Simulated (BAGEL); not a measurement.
# HF/STO-3G (density fitting with qzvpp-jkfit) run of C3H4OSi (SMILES O=CC#C[SiH3])

What is the energy change on altering one bond length of C3H4OSi at HF/STO-3G (density fitting with qzvpp-jkfit)? 

The results are computed with BAGEL 1.2.2.

### 1 The system as given

C3H4OSi: 9 atoms, total charge 0, spin state singlet. As SMILES, `O=CC#C[SiH3]`. The coordinates come from a GFN2-xTB relaxation.

Bond lengths: O1–C2 1.203 Å, C2–C3 1.428 Å, C3–C4 1.210 Å, C4–Si5 1.855 Å, C2–H6 1.110 Å, Si5–H7 1.462 Å, Si5–H8 1.464 Å, Si5–H9 1.463 Å. Some angles: O1–C2–C3 125.8°, C2–C3–C4 179.6°, C3–C4–Si5 179.7°, O1–C2–H6 121.8°, C3–C2–H6 112.4°, C4–Si5–H7 107.5°, C4–Si5–H8 107.2°, C4–Si5–H9 106.6°, H7–Si5–H8 111.6°, H7–Si5–H9 112.0°.

### 2 A single-point energy at HF/STO-3G (density fitting with qzvpp-jkfit)

The input, calc.json:

```json
{ "bagel" : [

{
  "title" : "molecule",
  "basis" : "sto-3g",
  "df_basis" : "qzvpp-jkfit",
  "angstrom" : true,
  "geometry" : [
    { "atom" : "O", "xyz" : [       3.294500,       0.383470,       0.040330 ] },
    { "atom" : "C", "xyz" : [       2.280410,       0.847760,      -0.409510 ] },
    { "atom" : "C", "xyz" : [       0.960580,       0.359370,      -0.169700 ] },
    { "atom" : "C", "xyz" : [      -0.157070,      -0.060270,       0.028790 ] },
    { "atom" : "Si", "xyz" : [      -1.867720,      -0.706860,       0.342360 ] },
    { "atom" : "H", "xyz" : [       2.288030,       1.733740,      -1.078320 ] },
    { "atom" : "H", "xyz" : [      -1.752600,      -2.136820,       0.624020 ] },
    { "atom" : "H", "xyz" : [      -2.653960,      -0.456330,      -0.866360 ] },
    { "atom" : "H", "xyz" : [      -2.392170,       0.035930,       1.488380 ] }
  ]
},

{ "title" : "hf" },

{ "title" : "print", "file" : "orbitals.molden", "orbitals" : true }

]}
```

On the command line:

```sh
$ BAGEL_NUM_THREADS=1 BAGEL calc.json > calc.out
```

Output:

```text
* using 1 threads per process

  ===============================================================
  ===============================================================

  *** Geometry ***

  { "atom" : "O", "xyz" : [      6.225703,      0.724653,      0.076213 ] },
  { "atom" : "C", "xyz" : [      4.309350,      1.602034,     -0.773862 ] },
  { "atom" : "C", "xyz" : [      1.815233,      0.679111,     -0.320687 ] },
  { "atom" : "C", "xyz" : [     -0.296819,     -0.113894,      0.054405 ] },
  { "atom" : "Si", "xyz" : [     -3.529479,     -1.335772,      0.646967 ] },
  { "atom" : "H", "xyz" : [      4.323750,      3.276294,     -2.037729 ] },
  { "atom" : "H", "xyz" : [     -3.311934,     -4.038005,      1.179227 ] },
  { "atom" : "H", "xyz" : [     -5.015258,     -0.862339,     -1.637183 ] },
  { "atom" : "H", "xyz" : [     -4.520546,      0.067898,      2.812631 ] },

  Number of auxiliary basis functions:      502

  Since a DF basis is specified, we compute 2- and 3-index integrals:
    o Being stored without compression. Storage requirement is 0.004 GB

  Number of basis functions:       33
  Number of electrons      :       44

    * METHOD: MOLECULE                             0.17

  *** RHF ***

  === Nuclear Repulsion ===
   170.2843611361

      * DIIS with orbital gradients will be used.

  === RHF iteration (sto-3g) ===
      0       -473.73295153          0.02055390           0.02
      1       -473.83250501          0.01397898           0.02
      2       -473.88221805          0.00194919           0.02
      3       -473.88429220          0.00113925           0.02
      4       -473.88482462          0.00039598           0.02
      5       -473.88493474          0.00013214           0.02
      6       -473.88495163          0.00004257           0.02
      7       -473.88495329          0.00002240           0.03
      8       -473.88495388          0.00000866           0.02
      9       -473.88495396          0.00000268           0.02
     10       -473.88495397          0.00000128           0.02
     11       -473.88495397          0.00000044           0.02
     12       -473.88495397          0.00000016           0.03
     13       -473.88495397          0.00000008           0.02
     14       -473.88495397          0.00000003           0.02
     15       -473.88495397          0.00000002           0.02
     16       -473.88495397          0.00000001           0.02
    * SCF iteration converged.

    * Permanent dipole moment:
           (    1.037131,    -0.029458,     0.129674) a.u.

    * METHOD: HF                                   0.50

    * METHOD: PRINT                                0.00

  ===============================================================
```

Run time: 0.85 s. Hardware: 1 thread of Arm Neoverse V2, shared host.

### 3 The distorted shape, same level

The input, calc.json:

```json
{ "bagel" : [

{
  "title" : "molecule",
  "basis" : "sto-3g",
  "df_basis" : "qzvpp-jkfit",
  "angstrom" : "true",
  "geometry" : [
    { "atom" : "O", "xyz" : [       3.373181,       0.272033,      -0.131602 ] },
    { "atom" : "C", "xyz" : [       2.359091,       0.736323,      -0.581442 ] },
    { "atom" : "C", "xyz" : [       1.039261,       0.247933,      -0.341632 ] },
    { "atom" : "C", "xyz" : [      -0.078389,      -0.171707,      -0.143142 ] },
    { "atom" : "Si", "xyz" : [      -1.789039,      -0.818297,       0.170428 ] },
    { "atom" : "H", "xyz" : [       2.366711,       1.622303,      -1.250252 ] },
    { "atom" : "H", "xyz" : [      -1.673919,      -2.248257,       0.452088 ] },
    { "atom" : "H", "xyz" : [      -2.575279,      -0.567767,      -1.038292 ] },
    { "atom" : "H", "xyz" : [      -2.392170,       0.035930,       1.488380 ] }
  ]
},

{ "title" : "hf", "charge" : 0 },

{ "title" : "print", "file" : "orbitals.molden", "orbitals" : "true" }

]}
```

On the command line:

```sh
$ BAGEL_NUM_THREADS=1 BAGEL calc.json > calc.out
```

Output:

```text
* using 1 threads per process

  ===============================================================
  ===============================================================

  *** Geometry ***

  { "atom" : "O", "xyz" : [      6.374388,      0.514068,     -0.248692 ] },
  { "atom" : "C", "xyz" : [      4.458036,      1.391449,     -1.098766 ] },
  { "atom" : "C", "xyz" : [      1.963919,      0.468525,     -0.645591 ] },
  { "atom" : "C", "xyz" : [     -0.148134,     -0.324479,     -0.270499 ] },
  { "atom" : "Si", "xyz" : [     -3.380794,     -1.546357,      0.322062 ] },
  { "atom" : "H", "xyz" : [      4.472436,      3.065708,     -2.362634 ] },
  { "atom" : "H", "xyz" : [     -3.163248,     -4.248590,      0.854323 ] },
  { "atom" : "H", "xyz" : [     -4.866572,     -1.072924,     -1.962088 ] },
  { "atom" : "H", "xyz" : [     -4.520546,      0.067898,      2.812631 ] },

  Number of auxiliary basis functions:      502

  Since a DF basis is specified, we compute 2- and 3-index integrals:
    o Being stored without compression. Storage requirement is 0.004 GB

  Number of basis functions:       33
  Number of electrons      :       44

    * METHOD: MOLECULE                             0.17

  *** RHF ***

  === Nuclear Repulsion ===
   169.4620184823

      * DIIS with orbital gradients will be used.

  === RHF iteration (sto-3g) ===
      0       -473.70275774          0.02073497           0.03
      1       -473.80535384          0.01400557           0.03
      2       -473.85538520          0.00195961           0.02
      3       -473.85747811          0.00112662           0.02
      4       -473.85800153          0.00040979           0.02
      5       -473.85811389          0.00013704           0.02
      6       -473.85813190          0.00004367           0.02
      7       -473.85813364          0.00002288           0.02
      8       -473.85813424          0.00000913           0.02
      9       -473.85813434          0.00000239           0.02
     10       -473.85813435          0.00000148           0.02
     11       -473.85813435          0.00000036           0.02
     12       -473.85813435          0.00000015           0.02
     13       -473.85813435          0.00000008           0.02
     14       -473.85813435          0.00000002           0.02
     15       -473.85813435          0.00000001           0.02
     16       -473.85813435          0.00000001           0.02
    * SCF iteration converged.

    * Permanent dipole moment:
           (    1.011440,    -0.012581,     0.163229) a.u.

    * METHOD: HF                                   0.50

    * METHOD: PRINT                                0.00

  ===============================================================
```

Run time: 0.85 s. Hardware: 1 thread of Arm Neoverse V2, shared host.

### 4 Outcome

At HF/STO-3G (density fitting with qzvpp-jkfit):

| quantity | value |
| --- | --- |
| first shape: total energy | -473.88495 Eh |
| first shape: dipole moment | 2.66 D |
| first shape: HOMO energy | -8.56 eV |
| first shape: LUMO energy | 6.41 eV |
| first shape: HOMO–LUMO gap | 14.97 eV |
| distorted shape: total energy | -473.85813 Eh |
| distorted shape: dipole moment | 2.60 D |
| distorted shape: HOMO energy | -8.52 eV |
| distorted shape: LUMO energy | 6.34 eV |
| distorted shape: HOMO–LUMO gap | 14.86 eV |
| energy change with the Si5–H9 bond stretched from 1.463 to 1.682 Å | 0.730 eV |

With the Si5–H9 bond stretched from 1.463 to 1.682 Å the energy rises by 0.73 eV (70.4 kJ/mol). The first shape isn't relaxed at this level, so the change isn't measured from a minimum. The minimal basis adds a large error of its own.
